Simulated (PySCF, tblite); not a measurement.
# C₉H₈O₂: Lewis adducts, NMR shifts, part 2 of 4

tblite 0.8.0 and PySCF 2.14.0. Atoms count from 0. The steps go on from the part before.

## (8) Geometry optimisation at PBE0-D3(BJ)/ma-def2-SVP

This step treats C9H9O2−, `CC(=O)[C@H]([O-])c1ccccc1`.

The job: settings as JSON, then the geometry in Å.

```
{"job": {"xc": "PBE0", "basis": "ma-def2-SVP", "d3": "d3bj", "grid": 1, "kind": "geom"}, "charge": -1, "multiplicity": 1}
C     -2.721297     0.116750    -0.492548
C     -1.948467    -0.526985     0.633469
O     -2.009721    -1.718729     0.885059
C     -1.065790     0.491238     1.403031
O     -1.480244     1.727238     1.398026
C      0.261215     0.213251     0.646736
C      0.723541     1.179758    -0.239036
C      1.890921     0.986283    -0.951415
C      2.619523    -0.181271    -0.784814
C      2.166514    -1.150075     0.099208
C      0.995624    -0.956293     0.807917
H     -3.663753    -0.393512    -0.681181
H     -2.869945     1.156644    -0.199807
H     -2.108106     0.085434    -1.392773
H      0.136613     2.083707    -0.325771
H      2.242420     1.746304    -1.640334
H      3.538668    -0.336607    -1.337703
H      2.737202    -2.062404     0.232823
H      0.635738    -1.719156     1.485151
H     -0.919910     0.033064     2.427019
```

What it wrote:

```text
step   0  E = -497.93756842  max force = 0.013390
step   1  E = -497.94144232  max force = 0.003350
step   2  E = -497.94244363  max force = 0.002352
step   3  E = -497.94275026  max force = 0.001190
step   4  E = -497.94282646  max force = 0.000675
step   5  E = -497.94284552  max force = 0.000768
step   6  E = -497.94287143  max force = 0.000599
step   7  E = -497.94291367  max force = 0.000373
step   8  E = -497.94295406  max force = 0.000607
step   9  E = -497.94297384  max force = 0.000640
step  10  E = -497.94295706  max force = 0.000436
step  11  E = -497.94294805  max force = 0.000213
step  12  E = -497.94293908  max force = 0.000242
step  13  E = -497.94294533  max force = 0.000135
step  14  E = -497.94294196  max force = 0.000116
step  15  E = -497.94294407  max force = 0.000083
optimisation converged
```

Wall time 4.6 min (1 thread of AMD EPYC 9R45, shared host); peak memory 1.5 GiB.

The steps of the relaxation:

```tsv
step	energy from step 0 (eV)	largest force component (eV/Å)
0	0.0000	0.6885
1	-0.1054	0.1723
2	-0.1327	0.1209
3	-0.1410	0.0612
4	-0.1431	0.0347
5	-0.1436	0.0395
6	-0.1443	0.0308
7	-0.1455	0.0192
8	-0.1466	0.0312
9	-0.1471	0.0329
10	-0.1466	0.0224
11	-0.1464	0.0110
12	-0.1461	0.0124
13	-0.1463	0.0069
14	-0.1462	0.0060
15	-0.1463	0.0043
```

Close pairs (by a distance rule), those that changed most:

```tsv
bond	before (Å)	after (Å)	change (Å)
C3–O4	1.304	1.324	+0.021
C6–H14	1.081	1.096	+0.015
C6–C7	1.381	1.396	+0.015
C10–H18	1.082	1.095	+0.013
C9–C10	1.382	1.395	+0.013
C0–H13	1.090	1.101	+0.011
C8–C9	1.388	1.399	+0.011
C7–H15	1.084	1.095	+0.011
```

The end geometry stands in the next job.

```tsv
at the end point	value
point group (found at 0.08 Å tolerance)	C1
rotational constants (GHz, main isotopes)	2.070, 0.789, 0.669
```

## (9) Single point (C9H9O2−, CC(=O)[C@H]([O-])c1ccccc1): wB97X-D3(BJ)/ma-def2-SVP

Geometry: PBE0-D3(BJ)/ma-def2-SVP.

The job: settings as JSON, then the geometry in Å.

```
{"job": {"kind": "sp", "xc": "wB97X", "basis": "ma-def2-SVP", "d3": "d3bj", "grid": 2}, "charge": -1, "multiplicity": 1}
C     -2.833455     0.065266    -0.153215
C     -1.979701    -0.311925     1.029783
O     -2.194564    -1.322524     1.676898
C     -0.875020     0.713673     1.374311
O     -1.258872     1.965860     1.177010
C      0.350442     0.267307     0.535286
C      0.879756     1.192771    -0.365668
C      1.981587     0.866351    -1.158734
C      2.567648    -0.397788    -1.061259
C      2.041497    -1.331047    -0.161637
C      0.941231    -0.999100     0.629599
H     -3.511739    -0.757992    -0.417771
H     -3.390359     0.977431     0.107340
H     -2.188564     0.343528    -1.001274
H      0.376120     2.166544    -0.382388
H      2.391041     1.602390    -1.859164
H      3.431902    -0.656874    -1.680824
H      2.494762    -2.324419    -0.078709
H      0.523852    -1.729332     1.330942
H     -0.596016     0.439326     2.435367
```

What it wrote:

```text
coarse grid: 17528 points
cycle   1  E = -498.3212345172  dE =  2.203e+00  |g| = 1.157e+00  |ddm| = 1.011e+01
cycle   2  E = -498.0913735178  dE =  2.299e-01  |g| = 1.666e+00  |ddm| = 4.522e+01
cycle   3  E = -498.6151210086  dE = -5.237e-01  |g| = 9.401e-02  |ddm| = 3.950e+01
cycle   4  E = -498.6167518959  dE = -1.631e-03  |g| = 6.789e-02  |ddm| = 1.054e+00
cycle   5  E = -498.6177968852  dE = -1.045e-03  |g| = 1.880e-02  |ddm| = 5.959e-01
cycle   6  E = -498.6178829335  dE = -8.605e-05  |g| = 5.672e-03  |ddm| = 1.461e-01
cycle   7  E = -498.6178972356  dE = -1.430e-05  |g| = 2.321e-03  |ddm| = 1.124e-01
cycle   8  E = -498.6178999189  dE = -2.683e-06  |g| = 1.003e-03  |ddm| = 3.747e-02
final grid: 171640 points
cycle   9  E = -498.6973283027  dE = -2.796e-05  |g| = 7.089e-03  |ddm| = 1.630e-01
cycle  10  E = -498.6973238616  dE =  4.441e-06  |g| = 8.989e-03  |ddm| = 5.407e-02
cycle  11  E = -498.6973383816  dE = -1.452e-05  |g| = 5.233e-04  |ddm| = 3.180e-02
cycle  12  E = -498.6973384645  dE = -8.281e-08  |g| = 2.879e-04  |ddm| = 5.146e-03
cycle  13  E = -498.6973385008  dE = -3.631e-08  |g| = 9.700e-05  |ddm| = 2.919e-03
cycle  14  E = -498.6973385073  dE = -6.548e-09  |g| = 4.694e-05  |ddm| = 1.627e-03
converged SCF energy = -498.6973385073
```

Wall time 17 s (1 thread of AMD EPYC 9R45, shared host); peak memory 1.2 GiB.

## (10) Geometry optimisation with GFN2-xTB

This step treats C₉H₉O₂−, `C[C@@H]([O-])C(=O)c1ccccc1`.

The job: settings as JSON, then the geometry in Å.

```
{"job": {"kind": "relax", "xc": "GFN2-xTB", "basis": "xTB"}, "charge": -1, "multiplicity": 1}
C     -3.412100    -0.320700     0.070300
C     -2.091000    -0.447800     0.686000
O     -1.766300    -1.335800     1.494700
C     -1.073400     0.673600     0.358100
O     -1.498200     1.793000     0.378700
C      0.341300     0.327500     0.118400
C      1.235700     1.401900    -0.112900
C      2.585400     1.160200    -0.373500
C      3.052700    -0.170600    -0.436700
C      2.162900    -1.232100    -0.207500
C      0.822800    -0.992500     0.062400
H     -4.115300    -1.099100     0.445900
H     -3.838500     0.692100     0.298600
H     -3.321100    -0.392700    -1.028900
H      0.834800     2.431200    -0.057300
H      3.251100     1.987000    -0.533700
H      4.097700    -0.351500    -0.652800
H      2.537100    -2.268300    -0.259500
H      0.154200    -1.818800     0.267100
H     -2.346600     0.176900     1.579100
```

What it wrote:

```text
step      E/eV     max force
  0    -872.43940    8.191
  1    -873.30670    3.968
  2    -873.71707    2.603
  3    -874.13937    1.939
  4    -874.28660    1.135
  5    -874.37704    0.900
  6    -874.44574    0.697
  7    -874.48466    0.640
  8    -874.52010    0.549
  9    -874.55009    0.401
 10    -874.57444    0.330
 11    -874.58594    0.277
 12    -874.59321    0.209
 13    -874.59941    0.235
 14    -874.60381    0.226
 15    -874.60844    0.195
 16    -874.61348    0.217
 17    -874.61865    0.257
 18    -874.62326    0.237
 19    -874.62700    0.165
 20    -874.63039    0.131
 21    -874.63360    0.124
 22    -874.63593    0.126
 23    -874.63738    0.103
 24    -874.63848    0.104
 25    -874.63952    0.106
 26    -874.64040    0.088
 27    -874.64102    0.060
 28    -874.64152    0.047
 29    -874.64202    0.053
 30    -874.64250    0.060
 31    -874.64296    0.059
 32    -874.64345    0.073
 33    -874.64403    0.077
 34    -874.64466    0.067
 35    -874.64530    0.060
 36    -874.64591    0.069
 37    -874.64654    0.071
 38    -874.64719    0.065
 39    -874.64778    0.056
 40    -874.64834    0.060
 41    -874.64895    0.063
 42    -874.64967    0.066
 43    -874.65042    0.067
 44    -874.65107    0.060
 45    -874.65156    0.055
 46    -874.65188    0.036
 47    -874.65206    0.032
 48    -874.65218    0.030
 49    -874.65230    0.032
 50    -874.65245    0.033
 51    -874.65262    0.033
 52    -874.65280    0.027
 53    -874.65294    0.028
 54    -874.65308    0.030
 55    -874.65324    0.028
 56    -874.65340    0.033
 57    -874.65354    0.035
 58    -874.65367    0.028
 59    -874.65379    0.019
 60    -874.65388    0.021
 61    -874.65396    0.023
 62    -874.65404    0.025
 63    -874.65414    0.024
 64    -874.65424    0.020
 65    -874.65435    0.022
 66    -874.65448    0.024
 67    -874.65461    0.023
 68    -874.65475    0.024
 69    -874.65487    0.025
 70    -874.65500    0.026
 71    -874.65516    0.036
 72    -874.65537    0.038
 73    -874.65560    0.034
 74    -874.65582    0.031
 75    -874.65600    0.030
 76    -874.65616    0.034
 77    -874.65631    0.031
 78    -874.65643    0.025
 79    -874.65653    0.025
 80    -874.65662    0.026
 81    -874.65673    0.027
 82    -874.65687    0.030
 83    -874.65710    0.032
 84    -874.65744    0.050
 85    -874.65791    0.057
 86    -874.65849    0.064
 87    -874.65924    0.066
 88    -874.66020    0.059
 89    -874.66154    0.124
 90    -874.66275    0.117
 91    -874.66493    0.133
 92    -874.66711    0.090
 93    -874.66928    0.092
 94    -874.67166    0.134
 95    -874.67421    0.135
 96    -874.67529    0.139
 97    -874.67779    0.183
 98    -874.67958    0.150
 99    -874.68172    0.096
100    -874.68469    0.116
101    -874.68694    0.160
102    -874.68701    0.229
103    -874.68908    0.103
104    -874.68906    0.161
105    -874.69036    0.097
106    -874.69084    0.042
107    -874.69122    0.047
108    -874.69141    0.036
109    -874.69158    0.033
110    -874.69176    0.028
111    -874.69188    0.019
112    -874.69195    0.017
113    -874.69200    0.017
114    -874.69206    0.016
115    -874.69212    0.018
116    -874.69216    0.015
117    -874.69220    0.012
118    -874.69223    0.012
119    -874.69225    0.010
```

Step by step: (not every step is listed)

```tsv
step	energy from step 0 (eV)	largest force (eV/Å)
0	0.0000	8.1907
1	-0.8673	3.9681
2	-1.2777	2.6029
3	-1.7000	1.9389
4	-1.8472	1.1347
5	-1.9376	0.8997
6	-2.0063	0.6972
7	-2.0453	0.6399
8	-2.0807	0.5486
18	-2.1839	0.2368
28	-2.2021	0.0470
38	-2.2078	0.0650
48	-2.2128	0.0301
58	-2.2143	0.0277
68	-2.2154	0.0241
78	-2.2170	0.0250
88	-2.2208	0.0593
98	-2.2402	0.1499
108	-2.2520	0.0355
114	-2.2527	0.0163
115	-2.2527	0.0178
116	-2.2528	0.0153
117	-2.2528	0.0122
118	-2.2528	0.0115
119	-2.2528	0.0099
```

Close pairs (by a distance rule), those that changed most:

```tsv
bond	before (Å)	after (Å)	change (Å)
C0–C1	1.463	1.559	+0.096
C1–O2	1.244	1.308	+0.064
C3–O4	1.197	1.235	+0.037
C0–H12	1.122	1.088	-0.035
C1–H19	1.119	1.151	+0.031
C0–H11	1.114	1.089	-0.025
C6–H14	1.106	1.082	-0.024
C7–C8	1.412	1.389	-0.023
```

The final coordinates are the input of the step that follows.

## (11) Harmonic vibrations with GFN2-xTB

The job: settings as JSON, then the geometry in Å.

```
{"job": {"kind": "ir", "xc": "GFN2-xTB", "basis": "xTB"}, "charge": -1, "multiplicity": 1}
C     -3.478267    -0.098629     0.109080
C     -2.072543    -0.560174     0.600311
O     -1.727032    -1.770446     0.244980
C     -1.089543     0.624557     0.417515
O     -1.466283     1.791903     0.557603
C      0.344331     0.334208     0.211373
C      1.161582     1.359928    -0.276722
C      2.491046     1.132212    -0.561996
C      3.032679    -0.132960    -0.377757
C      2.228147    -1.160678     0.089547
C      0.897460    -0.936639     0.390059
H     -4.240403    -0.772133     0.497481
H     -3.681494     0.918753     0.436178
H     -3.496221    -0.142469    -0.978467
H      0.722094     2.338357    -0.415705
H      3.115798     1.939489    -0.926981
H      4.077809    -0.313663    -0.600208
H      2.650592    -2.148931     0.224582
H      0.240079    -1.731899     0.709536
H     -2.096649    -0.457448     1.746190
```

What it wrote:

```text
mode    cm-1     km/mol
  1      19.3      2.03
  2      46.6      9.81
  3     126.7      7.58
  4     162.1      1.35
  5     174.9      4.78
  6     277.1     18.46
  7     292.6      3.62
  8     361.4      0.38
  9     368.9      2.20
 10     402.8      1.10
 11     444.6     38.14
 12     508.0      9.67
 13     550.2      2.15
 14     587.2      0.12
 15     632.5      1.90
 16     670.4     20.24
 17     701.8      4.51
 18     744.0      8.06
 19     849.9      6.30
 20     877.3      1.60
 21     886.1     35.02
 22     912.6      2.82
 23     919.5      0.12
 24     935.3      9.31
 25     950.2     38.14
 26    1002.1     30.30
 27    1056.4     45.99
 28    1077.7      5.42
 29    1111.3      3.43
 30    1151.9     73.81
 31    1165.7      3.63
 32    1182.4      0.67
 33    1211.6     25.29
 34    1250.7    141.91
 35    1276.1     11.63
 36    1294.5     57.03
 37    1330.7      2.40
 38    1351.2      1.85
 39    1431.1      5.26
 40    1453.6      7.32
 41    1488.0      0.55
 42    1504.9      0.59
 43    1556.7     10.55
 44    1579.5     76.05
 45    1615.3    333.70
 46    2237.0    447.15
 47    3003.9     74.14
 48    3010.0     46.40
 49    3015.4     64.75
 50    3017.0     28.18
 51    3028.4    130.72
 52    3043.7    179.95
 53    3064.9      5.86
 54    3069.1     40.38
ZPE 394.665  H(298)-E 424.274  G(298)-E 301.330 kJ/mol  S 412.36 J/(mol K)
```

Which atoms move in the most intense modes:

```tsv
cm⁻¹	km/mol	atoms
1152	73.8	H19 39 %, C1 22 %
1251	141.9	C1 36 %, H19 25 %
1580	76.0	C7 28 %, C10 21 %, C6 17 %, C9 17 %
1615	333.7	C3 60 %, O4 35 %
2237	447.1	H19 94 %
3004	74.1	H11 80 %, H13 12 %
3028	130.7	H17 33 %, H15 31 %, H16 28 %
3044	179.9	H17 56 %, H16 28 %
```

## (12) Relaxing the molecule at PBE0-D3(BJ)/ma-def2-SVP

This step treats C₉H₉O₂−, `C[C@@H]([O-])C(=O)c1ccccc1`.

Settings changed since step 11:

```diff
@@ -1,2 +1,2 @@
-{"job": {"kind": "ir", "xc": "GFN2-xTB", "basis": "xTB"}, "charge": -1, "multiplicity": 1}
+{"job": {"xc": "PBE0", "basis": "ma-def2-SVP", "d3": "d3bj", "grid": 1, "kind": "geom"}, "charge": -1, "multiplicity": 1}
 C     -3.478267    -0.098629     0.109080
```

What it wrote:

```text
step   0  E = -497.92890415  max force = 0.018382
step   1  E = -497.93354973  max force = 0.008347
step   2  E = -497.93414823  max force = 0.002756
step   3  E = -497.93467333  max force = 0.004004
step   4  E = -497.93523942  max force = 0.003126
step   5  E = -497.93556984  max force = 0.002112
step   6  E = -497.93610596  max force = 0.003590
step   7  E = -497.93414978  max force = 0.011682
step   8  E = -497.93679706  max force = 0.005583
step   9  E = -497.93726857  max force = 0.006022
step  10  E = -497.93784033  max force = 0.002981
step  11  E = -497.93795940  max force = 0.000888
step  12  E = -497.93800064  max force = 0.000568
step  13  E = -497.93800482  max force = 0.000269
optimisation converged
```

It took 4.4 min on 1 thread of AMD EPYC 9R45, shared host; peak memory 1.5 GiB.

Along the way: (the energy doesn't fall at every step)

```tsv
step	energy from step 0 (eV)	largest force component (eV/Å)
0	0.0000	0.9452
1	-0.1264	0.4292
2	-0.1427	0.1417
3	-0.1570	0.2059
4	-0.1724	0.1607
5	-0.1814	0.1086
6	-0.1960	0.1846
7	-0.1427	0.6007
8	-0.2148	0.2871
9	-0.2276	0.3097
10	-0.2432	0.1533
11	-0.2464	0.0457
12	-0.2475	0.0292
13	-0.2476	0.0138
```

Close pairs (by a distance rule), those that changed most:

```tsv
bond	before (Å)	after (Å)	change (Å)
C1–O2	1.308	1.348	+0.040
C3–C5	1.477	1.507	+0.030
C0–C1	1.559	1.530	-0.029
C1–C3	1.550	1.523	-0.028
C0–H12	1.088	1.105	+0.017
C6–C7	1.379	1.395	+0.016
C1–H19	1.151	1.136	-0.015
C10–H18	1.080	1.095	+0.015
```

The next job starts from the end point, and lists it.

```tsv
at the end point	value
point group (found at 0.08 Å tolerance)	C1
rotational constants (GHz, main isotopes)	2.585, 0.724, 0.595
```

## (13) Single point (C₉H₉O₂−, C[C@@H]([O-])C(=O)c1ccccc1): wB97X-D3(BJ)/ma-def2-SVP

Geometry: PBE0-D3(BJ)/ma-def2-SVP.

The job: settings as JSON, then the geometry in Å.

```
{"job": {"kind": "sp", "xc": "wB97X", "basis": "ma-def2-SVP", "d3": "d3bj", "grid": 2}, "charge": -1, "multiplicity": 1}
C     -3.458967    -0.021426     0.830436
C     -2.020764    -0.500396     0.624299
O     -1.888369    -1.631182    -0.097736
C     -1.208111     0.476984    -0.214201
O     -1.690524     1.361505    -0.911051
C      0.280024     0.240867    -0.245531
C      1.101146     1.260766    -0.741636
C      2.490665     1.138725    -0.714070
C      3.078948    -0.011342    -0.186523
C      2.265081    -1.036680     0.306986
C      0.877752    -0.916233     0.278083
H     -4.018334    -0.805972     1.364906
H     -3.507368     0.915886     1.414132
H     -3.937500     0.148748    -0.146178
H      0.614738     2.149606    -1.152443
H      3.118559     1.944748    -1.106461
H      4.168284    -0.113480    -0.165809
H      2.720244    -1.948740     0.705228
H      0.207908    -1.724760     0.588680
H     -1.555183    -0.546807     1.659292
```

What it wrote:

```text
coarse grid: 17528 points
cycle   1  E = -498.3032295750  dE =  2.232e+00  |g| = 1.163e+00  |ddm| = 9.933e+00
cycle   2  E = -497.8187894668  dE =  4.844e-01  |g| = 1.946e+00  |ddm| = 9.187e+01
cycle   3  E = -498.5921299719  dE = -7.733e-01  |g| = 2.912e-01  |ddm| = 8.605e+01
cycle   4  E = -498.6063768804  dE = -1.425e-02  |g| = 1.452e-01  |ddm| = 1.959e+00
cycle   5  E = -498.6107690897  dE = -4.392e-03  |g| = 2.505e-02  |ddm| = 9.564e-01
cycle   6  E = -498.6109927582  dE = -2.237e-04  |g| = 9.068e-03  |ddm| = 2.882e-01
cycle   7  E = -498.6110392291  dE = -4.647e-05  |g| = 3.117e-03  |ddm| = 1.518e-01
cycle   8  E = -498.6110462260  dE = -6.997e-06  |g| = 1.554e-03  |ddm| = 5.298e-02
final grid: 171640 points
cycle   9  E = -498.6902250131  dE = -2.717e-05  |g| = 7.601e-03  |ddm| = 1.976e-01
cycle  10  E = -498.6902195314  dE =  5.482e-06  |g| = 9.681e-03  |ddm| = 1.105e-01
cycle  11  E = -498.6902366054  dE = -1.707e-05  |g| = 5.640e-04  |ddm| = 6.037e-02
cycle  12  E = -498.6902366957  dE = -9.030e-08  |g| = 2.796e-04  |ddm| = 6.268e-03
cycle  13  E = -498.6902367307  dE = -3.496e-08  |g| = 9.458e-05  |ddm| = 2.176e-03
cycle  14  E = -498.6902367354  dE = -4.753e-09  |g| = 4.121e-05  |ddm| = 6.819e-04
converged SCF energy = -498.6902367354
```

Wall time 17 s (1 thread of AMD EPYC 9R45, shared host); peak memory 1.2 GiB.

(Part 2 of 4 ends here.)
